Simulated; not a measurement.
# Te2Mo: further runs on the relaxed cell, part 2 of 4

Aim: for Te2Mo, relax it again with other functionals.

DFT PBE+D3(BJ), scalar-relativistic, plane waves, PAW. Earlier steps stand in the parts before. Steps at another level of theory say so in their titles or inputs.

## (3) Relaxing with PBE

File input.yaml:

```yaml
crystal:
  lattice:
    - [3.4700314869, 0.0, 0.0]
    - [0.0, 6.3315784693, 0.0]
    - [0.0, 0.0, 13.2755758438]
  atoms:
    - { symbol: Mo, position: [0.0, 0.6046469252, 0.4987231235] }
    - { symbol: Mo, position: [0.5, 0.3953530748, 0.9987231235] }
    - { symbol: Mo, position: [0.0, 0.0331177332, 0.013351975] }
    - { symbol: Mo, position: [0.5, 0.9668822668, 0.513351975] }
    - { symbol: Te, position: [0.0, 0.8602226605, 0.6611848756] }
    - { symbol: Te, position: [0.5, 0.1397773395, 0.1611848756] }
    - { symbol: Te, position: [0.0, 0.6427067563, 0.1126540824] }
    - { symbol: Te, position: [0.5, 0.3572932437, 0.6126540824] }
    - { symbol: Te, position: [0.0, 0.2928197807, 0.8510049553] }
    - { symbol: Te, position: [0.5, 0.7071802193, 0.3510049553] }
    - { symbol: Te, position: [0.0, 0.2145244091, 0.3989019682] }
    - { symbol: Te, position: [0.5, 0.7854755909, 0.8989019682] }
basis:
  ecutwfc: 420
kpoints:
  mp_grid: { grid: [10, 6, 4] }
hamiltonian:
  xc: pbe
scf:
  occupations: { method: gaussian, width: 0.1 }
output:
  forces: true
  stress: true
  eigenvalues: true
relax:
  adjacent_minimum: "off"
  f_tol: 0.005
  max_steps: 50
  cell: { stress_tol: 0.05 }
```

Run with:

```bash
$ dft run input.yaml --threads 8 --pin off --max-ram 22528MiB --backend cpu --events-out ev --progress --plain --runs-dir out
```

The program printed:

```text
Warning: RAYON_NUM_THREADS=8 ignored (pool sized by the plan → 8); use --threads N
Engine: dft, x86_64-unknown-linux-gnu
Pseudopotentials: kind: paw
Pseudopotential: Mo, paw, valence charge 14, recommended cutoff 420 eV (normal), Mo.paw
Pseudopotential: Te, paw, valence charge 16, recommended cutoff 420 eV (normal), Te.paw
Functional definition: PBE
  parameter kappa = 0.804
  parameter beta = 0.06672455060314922
  exchange = pbe_x(kappa = kappa, mu = beta*pi^2/3)
  correlation = pbe_c(beta = beta)
Crystal: 12 atoms, lattice volume = 291.675 Å³
Basis set: ecut = 420 eV, 5703 PW (Γ), exchange–correlation on 48×90×180 points (8 copies of the dense FFT grid, shifted against one another)
Bands: 111, of which v1, the nominal top of the filled ones, is band 92 counted from 1 (91 counted from 0)
Symmetry: 4 space group operations
Space group: Pmn21 (ITA 31), of the structure as read, at distance tolerance 6.6e-5 Å
k-points: 72 of 240 (time reversal used)
Non-local potential: Mo, projectors of the file, l = 0: 3, l = 1: 2, l = 2: 2, l = 3: 1
Non-local potential: Te, projectors of the file, l = 0: 2, l = 1: 2, l = 2: 2, l = 3: 2
PAW form: soft (Blöchl's): semilocal exchange-correlation on the pseudo side does not see the compensation charge
PAW one-centre angular grid: Mo, 590 points (default); XC on 64 Gauss nodes
PAW one-centre angular grid: Te, 590 points (default); XC on 64 Gauss nodes
Initial density: superposition of atomic densities (neutral atoms: chi_scale 0, normalization atom), corrected by the library's trained network
Initial wavefunctions: pseudopotential atomic-orbital guess
Functional: x = pbe(κ = 0.804, μ = 0.2195149727645171), c = pbe(β = 0.06672455060314922)
SCF iter   1: F=—  HF=-75666.412933 eV  |F-HF|=—  |Δ(HF+E_count)|=         —  Δρ=4.15e-3  dr2=3.33e-2  ethr=1.77e-3  ⟨swp⟩=6.7  Hψ=30047  notcnv=0  defer=22
preconditioner: auto → LDOS  [metal: Δε(μ)=0.023 eV  Ē_g=7.309 eV  σ=0.100 eV  W_gap=0.13  n_scr=84 (ndim 8)  ℏωp=18.4 eV  f_vac=0.011  D(μ)=4.06/eV (n_scr^D=16)  β→1.0]
SCF iter   2: F=—  HF=-75666.430635 eV  |F-HF|=—  |Δ(HF+E_count)|=   1.77e-2  Δρ=1.83e-3  dr2=3.80e-2  ethr=1.81e-5  ⟨swp⟩=3.0  Hψ=17920  notcnv=0  defer=34
SCF iter   3: F=—  HF=-75666.427187 eV  |F-HF|=—  |Δ(HF+E_count)|=   3.45e-3  Δρ=8.74e-4  dr2=8.09e-3  ethr=1.81e-5  ⟨swp⟩=2.0  Hψ=9214  notcnv=0  defer=34
SCF iter   4: F=—  HF=-75666.426293 eV  |F-HF|=—  |Δ(HF+E_count)|=   8.93e-4  Δρ=2.31e-4  dr2=5.66e-4  ethr=4.39e-6  ⟨swp⟩=2.0  Hψ=8571  notcnv=0  defer=34
SCF iter   5: F=—  HF=-75666.426223 eV  |F-HF|=—  |Δ(HF+E_count)|=   7.02e-5  Δρ=4.87e-5  dr2=2.37e-5  ethr=3.08e-7  ⟨swp⟩=2.0  Hψ=8857  notcnv=0  defer=34
SCF iter   6: F=—  HF=-75666.426202 eV  |F-HF|=—  |Δ(HF+E_count)|=   2.13e-5  Δρ=9.20e-6  dr2=5.04e-7  ethr=1.29e-8  ⟨swp⟩=2.0  Hψ=9613  notcnv=0  defer=34
SCF iter   7: F=-75666.426202 eV  HF=-75666.426202 eV  |F-HF|=3.64e-9  |Δ(HF+E_count)|=   5.91e-8  Δρ=2.23e-6  dr2=1.70e-8  ethr=5.43e-11  ⟨swp⟩=11.1  Hψ=35767  notcnv=0
SCF 1 converged in 7 iterations: F = -75666.426202 eV  dr2 = 1.70e-8
relax step   1: F+E_penalty+E_count = -75666.42620190 eV  Δ(F+E_penalty+E_count) = +0.000e0 eV  max|allowed force component| = 8.750e-3 eV/Å  Δτ_max = 0.0000 Å  P = +3.647 GPa  Ω = 291.675 Å³  (7 SCF iters, dr2 threshold 1.00e-7 eV, accepted)
[... from here on, the SCF cycles and remarks between the steps are left out ...]
relax step   2: F+E_penalty+E_count = -75666.49309952 eV  Δ(F+E_penalty+E_count) = -6.690e-2 eV  max|allowed force component| = 1.956e-1 eV/Å  Δτ_max = 0.1208 Å  P = -2.569 GPa  Ω = 330.578 Å³  energy of the carried Pulay correction = -7.475e-3 eV  (8 SCF iters, dr2 threshold 1.20e-6 eV, accepted)
relax step   3: F+E_penalty+E_count = -75666.69398093 eV  Δ(F+E_penalty+E_count) = -2.009e-1 eV  max|allowed force component| = 1.295e-1 eV/Å  Δτ_max = 0.0291 Å  P = -0.078 GPa  Ω = 319.097 Å³  energy of the carried Pulay correction = -5.368e-3 eV  (6 SCF iters, dr2 threshold 1.20e-6 eV, accepted)
relax step   4: F+E_penalty+E_count = -75666.72460210 eV  Δ(F+E_penalty+E_count) = -3.062e-2 eV  max|allowed force component| = 1.434e-1 eV/Å  Δτ_max = 0.0346 Å  P = +0.113 GPa  Ω = 322.858 Å³  energy of the carried Pulay correction = -6.067e-3 eV  (6 SCF iters, dr2 threshold 1.20e-6 eV, accepted)
relax step   5: F+E_penalty+E_count = -75666.76332808 eV  Δ(F+E_penalty+E_count) = -3.873e-2 eV  max|allowed force component| = 1.601e-1 eV/Å  Δτ_max = 0.0555 Å  P = -0.346 GPa  Ω = 331.264 Å³  energy of the carried Pulay correction = -7.599e-3 eV  (7 SCF iters, dr2 threshold 1.20e-6 eV, accepted)
relax step   6: F+E_penalty+E_count = -75666.77749914 eV  Δ(F+E_penalty+E_count) = -1.417e-2 eV  max|allowed force component| = 4.053e-2 eV/Å  Δτ_max = 0.0375 Å  P = +0.101 GPa  Ω = 333.233 Å³  energy of the carried Pulay correction = -7.952e-3 eV  (7 SCF iters, dr2 threshold 1.20e-6 eV, accepted)
relax step   7: F+E_penalty+E_count = -75666.77830152 eV  Δ(F+E_penalty+E_count) = -8.024e-4 eV  max|allowed force component| = 9.072e-3 eV/Å  Δτ_max = 0.0169 Å  P = +0.011 GPa  Ω = 333.613 Å³  energy of the carried Pulay correction = -8.019e-3 eV  (7 SCF iters, dr2 threshold 1.03e-7 eV, accepted)
relax step   8: F+E_penalty+E_count = -75666.77862985 eV  Δ(F+E_penalty+E_count) = -3.283e-4 eV  max|allowed force component| = 7.497e-3 eV/Å  Δτ_max = 0.0242 Å  P = -0.020 GPa  Ω = 333.760 Å³  energy of the carried Pulay correction = -8.046e-3 eV  (8 SCF iters, dr2 threshold 5.14e-9 eV, accepted)
relax step   9: F+E_penalty+E_count = -75666.77881435 eV  Δ(F+E_penalty+E_count) = -1.845e-4 eV  max|allowed force component| = 7.189e-3 eV/Å  Δτ_max = 0.0244 Å  P = -0.017 GPa  Ω = 333.815 Å³  energy of the carried Pulay correction = -8.056e-3 eV  (8 SCF iters, dr2 threshold 3.51e-9 eV, accepted)
relax step  10: F+E_penalty+E_count = -75666.77908047 eV  Δ(F+E_penalty+E_count) = -2.661e-4 eV  max|allowed force component| = 7.367e-3 eV/Å  Δτ_max = 0.0426 Å  P = -0.017 GPa  Ω = 333.778 Å³  energy of the carried Pulay correction = -8.049e-3 eV  (9 SCF iters, dr2 threshold 3.23e-9 eV, accepted)
relax step  11: F+E_penalty+E_count = -75666.77928951 eV  Δ(F+E_penalty+E_count) = -2.090e-4 eV  max|allowed force component| = 5.099e-3 eV/Å  Δτ_max = 0.0446 Å  P = +0.001 GPa  Ω = 333.634 Å³  energy of the carried Pulay correction = -8.023e-3 eV  (9 SCF iters, dr2 threshold 3.39e-9 eV, accepted)
relax step  12: F+E_penalty+E_count = -75666.77931110 eV  Δ(F+E_penalty+E_count) = -2.159e-5 eV  max|allowed force component| = 1.567e-3 eV/Å  Δτ_max = 0.0283 Å  P = -0.002 GPa  Ω = 333.743 Å³  energy of the carried Pulay correction = -8.043e-3 eV  (9 SCF iters, dr2 threshold 1.63e-9 eV, accepted)
relax step  13: F+E_penalty+E_count = -75666.79817027 eV  Δ(F+E_penalty+E_count) = -1.886e-2 eV  max|allowed force component| = 1.169e-3 eV/Å  Δτ_max = 0.0000 Å  P = +0.094 GPa  Ω = 333.743 Å³  stress off target by 2.62e-1 GPa  SCF on the basis re-selected at this cell (its energy is not comparable with the rows above)  (8 SCF iters)
relax step  14: F+E_penalty+E_count = -75666.80229856 eV  Δ(F+E_penalty+E_count) = -4.128e-3 eV  max|allowed force component| = 1.489e-2 eV/Å  Δτ_max = 0.0224 Å  P = +0.062 GPa  Ω = 337.186 Å³  energy of the carried Pulay correction = -5.986e-4 eV  (7 SCF iters, dr2 threshold 1.72e-7 eV, accepted)
relax step  15: F+E_penalty+E_count = -75666.80536352 eV  Δ(F+E_penalty+E_count) = -3.065e-3 eV  max|allowed force component| = 8.639e-2 eV/Å  Δτ_max = 0.0512 Å  P = +0.058 GPa  Ω = 344.420 Å³  energy of the carried Pulay correction = -1.881e-3 eV  (8 SCF iters, dr2 threshold 1.18e-7 eV, accepted)
relax step  16: F+E_penalty+E_count = -75666.80536454 eV  Δ(F+E_penalty+E_count) = -1.022e-6 eV  max|allowed force component| = 5.785e-2 eV/Å  Δτ_max = 0.0331 Å  P = +0.019 GPa  Ω = 349.563 Å³  energy of the carried Pulay correction = -2.826e-3 eV  (7 SCF iters, dr2 threshold 4.66e-7 eV, accepted)
relax step  17: F+E_penalty+E_count = -75666.80631586 eV  Δ(F+E_penalty+E_count) = -9.513e-4 eV  max|allowed force component| = 1.739e-3 eV/Å  Δτ_max = 0.0105 Å  P = -0.010 GPa  Ω = 348.510 Å³  energy of the carried Pulay correction = -2.632e-3 eV  (6 SCF iters, dr2 threshold 2.09e-7 eV, accepted)
relax step  18: F+E_penalty+E_count = -75666.80870096 eV  Δ(F+E_penalty+E_count) = -2.385e-3 eV  max|allowed force component| = 1.786e-3 eV/Å  Δτ_max = 0.0000 Å  P = -0.015 GPa  Ω = 348.510 Å³  stress off target by 3.73e-2 GPa  SCF on the basis re-selected at this cell (its energy is not comparable with the rows above)  (8 SCF iters)
basis re-selected at this cell: Δ(F+E_penalty+E_count) = -2.385e-3 eV, ΔP = -0.005 GPa vs the last step (what re-selecting the basis moved, of the pressure what is left beyond the Pulay correction that the steps carried, after the strain that the cell walked since its last selection, with what the two solves' SCF thresholds leave and, on support functions, any second-order correction that the steps lacked; it is no measure of the basis error at this ecutwfc). This SCF's stress stands 3.73e-2 GPa from its target on what of the cell is left free (relax.cell.stress_tol is 5.00e-2 GPa) and its largest allowed force component is 1.79e-3 eV/Å (relax.f_tol is 5.00e-3 eV/Å): within both
SCF converged after 8 iterations
Free energy (F): -75666.808701 eV
Harris-Foulkes:  -75666.808701 eV  (|F-HF|=1.31e-10)
Internal energy: -75666.793797 eV  (E = F + TS)
E sigma→0 (E₀):  -75666.801249 eV
Entropy (-TS):   -0.014904 eV (-1.242 meV/atom)
Fermi energy:    10.259721 eV
--- Per-component energies (eV) ---
  E_band       = -2726.043143
  E_kinetic    = 3209.767554
  E_local      = -20339.036785  (includes V_loc(G=0)·N_el)
  E_nonlocal   = -1907.468042
  E_hartree    = 10839.449122
  E_xc         = -1727.916336
  E_vxc        = -1748.751701  (∫ρ·V_xc dr)
  E_paw        = -50106.715440  (= ΣΔE_a)
  E_vpaw       = -3619.451211  (= ΣTr[D̂ρ^β])
  E_aug_tail   = -0.001252  (compensation charges beyond the density's cutoff)
  E_ewald      = -15634.872617
  E_smearing   = -0.014904  (= −TS)
  E_closure    = 0.000000  (closes the sum)
  Σ components = -75666.808701   (vs F -75666.808701, Δ=0.00e0)
--- Forces (eV/Å), atoms counted from 1 ---
  atom   1  Mo     0.00000000    -0.00178643     0.00027510
  atom   2  Mo     0.00000000     0.00178643     0.00027510
  atom   3  Mo     0.00000000    -0.00168299     0.00045634
  atom   4  Mo     0.00000000     0.00168299     0.00045634
  atom   5  Te     0.00000000     0.00046458    -0.00032658
  atom   6  Te     0.00000000    -0.00046458    -0.00032658
  atom   7  Te     0.00000000     0.00089162     0.00065694
  atom   8  Te     0.00000000    -0.00089162     0.00065694
  atom   9  Te     0.00000000    -0.00015240    -0.00034115
  atom  10  Te     0.00000000     0.00015240    -0.00034115
  atom  11  Te     0.00000000     0.00028703    -0.00072067
  atom  12  Te     0.00000000    -0.00028703    -0.00072067
  max |Σ_I F_I| component: 5.53e-8 eV/Å
--- Stress (GPa, compression-positive) ---
       -0.010245       0.000000       0.000000
        0.000000      -0.037344       0.000000
        0.000000       0.000000       0.001800
  P = ⅓ Tr σ = -0.0153 GPa (-0.153 kbar)
--- Band table (eV; the first three rows and the last of 72) ---
  k-point 0: bands = ["-50.8328", "-50.8328", "-50.7739", "-50.7739", "-26.7204", "-26.7204", "-26.7142", "-26.7142", "-26.7014", "-26.7014", "-26.7005", "-26.7005", "-26.6724", "-26.6724", "-26.6657", "-26.6657", "-26.6497", "-26.6496", "-26.6363", "-26.6362", "-26.6278", "-26.6278", "-26.6257", "-26.6257", "-26.5705", "-26.5705", "-26.5677", "-26.5677", "-26.5530", "-26.5530", "-26.5509", "-26.5509", "-26.5046", "-26.5046", "-26.4941", "-26.4941", "-26.4539", "-26.4539", "-26.4464", "-26.4464", "-26.4379", "-26.4379", "-26.4335", "-26.4335", "-25.0662", "-25.0662", "-24.9862", "-24.9862", "-24.9556", "-24.9556", "-24.8258", "-24.8258", "-24.7943", "-24.7943", "-24.6450", "-24.6450", "-2.6101", "-2.5512", "-1.6965", "-1.5974", "-0.8665", "-0.8308", "-0.6422", "-0.5962", "4.6028", "4.6757", "5.0586", "5.4864", "5.5239", "5.6367", "6.2794", "6.2862", "7.2439", "7.6465", "7.8253", "7.8386", "7.9258", "7.9292", "8.0065", "8.3376", "8.5494", "8.5752", "8.8046", "9.0712", "9.1257", "9.4214", "9.6442", "9.6588", "9.8393", "9.9326", "10.3910", "10.4356", "10.8087", "10.9209", "11.3198", "11.3309", "11.6333", "12.0417", "12.0994", "12.4297", "12.4703", "12.5366", "13.2861", "13.4714", "13.4780", "13.5415", "13.5911", "13.6162", "14.7408", "14.7524", "14.8982"]
[... 3 lines left out ...]
--- Relaxed structure (16 steps of the walk, 16 accepted, 2 SCFs on fresh bases) ---
  F+E_penalty+E_count = -75666.80870096 eV   max|allowed force component| = 1.786e-3 eV/Å   (the final SCF, on the basis selected at the relaxed cell)
  cell:  # Å, volume = 348.5099 Å³
    - [3.4702133621054854, -2.306739891427008e-34, 1.0847898351505921e-16]
    - [-4.208983314984992e-34, 6.369578560151392, -5.7747825686824804e-34]
    - [4.1501668747076717e-16, -1.21081282248523e-33, 15.766972028068052]
  atoms:
    - { symbol: Mo, position: [6.339270628943347e-19, 0.5699254998702616, 0.4997181115185472] }
    - { symbol: Mo, position: [0.5, 0.43007450012973825, 0.999718111518547] }
    - { symbol: Mo, position: [-7.205818526861149e-19, 0.06891196695145504, 0.012220976890325032] }
    - { symbol: Mo, position: [0.49999999999999994, 0.9310880330485449, 0.5122209768903251] }
    - { symbol: Te, position: [-1.522527633482761e-17, 0.8284967979840513, 0.6372878558654911] }
    - { symbol: Te, position: [0.5, 0.1715032020159488, 0.13728785586549105] }
    - { symbol: Te, position: [-8.300837905377151e-18, 0.6793031981800085, 0.09962540016951726] }
    - { symbol: Te, position: [0.49999999999999994, 0.32069680181999194, 0.5996254001695172] }
    - { symbol: Te, position: [1.506775680244638e-17, 0.3275041625923162, 0.8746547383150494] }
    - { symbol: Te, position: [0.49999999999999994, 0.6724958374076838, 0.3746547383150496] }
    - { symbol: Te, position: [8.545012227550169e-18, 0.1803226278627528, 0.4123138972410696] }
    - { symbol: Te, position: [0.5, 0.819677372137247, 0.9123138972410697] }
```

Run time: 17 min. Hardware: 8 threads of Intel Xeon at 2.50GHz (Skylake/Cascade Lake), shared host; peak memory 3.1 GiB.

The steps of the relaxation:

| step | E - E(step 1) (eV/cell) | largest force component (eV/Å) | pressure (GPa) | volume (Å³) |
| --- | --- | --- | --- | --- |
| 1 | 0.0000 | 0.0088 | 3.65 | 291.67 |
| 2 | -0.0669 | 0.1956 | -2.57 | 330.58 |
| 3 | -0.2678 | 0.1295 | -0.08 | 319.10 |
| 4 | -0.2984 | 0.1434 | 0.11 | 322.86 |
| 5 | -0.3371 | 0.1601 | -0.35 | 331.26 |
| 6 | -0.3513 | 0.0405 | 0.10 | 333.23 |
| 7 | -0.3521 | 0.0091 | 0.01 | 333.61 |
| 8 | -0.3524 | 0.0075 | -0.02 | 333.76 |
| 9 | -0.3526 | 0.0072 | -0.02 | 333.82 |
| 10 | -0.3529 | 0.0074 | -0.02 | 333.78 |
| 11 | -0.3531 | 0.0051 | 0.00 | 333.63 |
| 12 | -0.3531 | 0.0016 | 0.00 | 333.74 |
| 13 | -0.3720 | 0.0012 | 0.09 | 333.74 |
| 14 | -0.3761 | 0.0149 | 0.06 | 337.19 |
| 15 | -0.3792 | 0.0864 | 0.06 | 344.42 |
| 16 | -0.3792 | 0.0579 | 0.02 | 349.56 |
| 17 | -0.3801 | 0.0017 | -0.01 | 348.51 |
| 18 | -0.3825 | 0.0018 | -0.02 | 348.51 |

Step 1 is the start. Steps 13, 18 each repeat the geometry before them on a plane-wave basis chosen anew, so the energy can jump there without any move.

|  | before | after | change |
| --- | --- | --- | --- |
| a (Å) | 3.470 | 3.470 | 0.0 % |
| b (Å) | 6.332 | 6.370 | +0.6 % |
| c (Å) | 13.276 | 15.767 | +18.8 % |
| volume (Å³/atom) | 24.31 | 29.04 | +19.5 % |
| shortest distance (Å) | 2.696 | 2.707 | +0.4 % |
| space group (0.01 Å) | Pmn2_1 | Pmn2_1 | same |

The end holds layers, chains or molecules that no bond joins, and this functional has no dispersion term, so the space between them comes out too large.

Forces and stress were held to the start's 4 operations: a distortion of lower symmetry was not tested.

(Continued in part 3 of 4.)
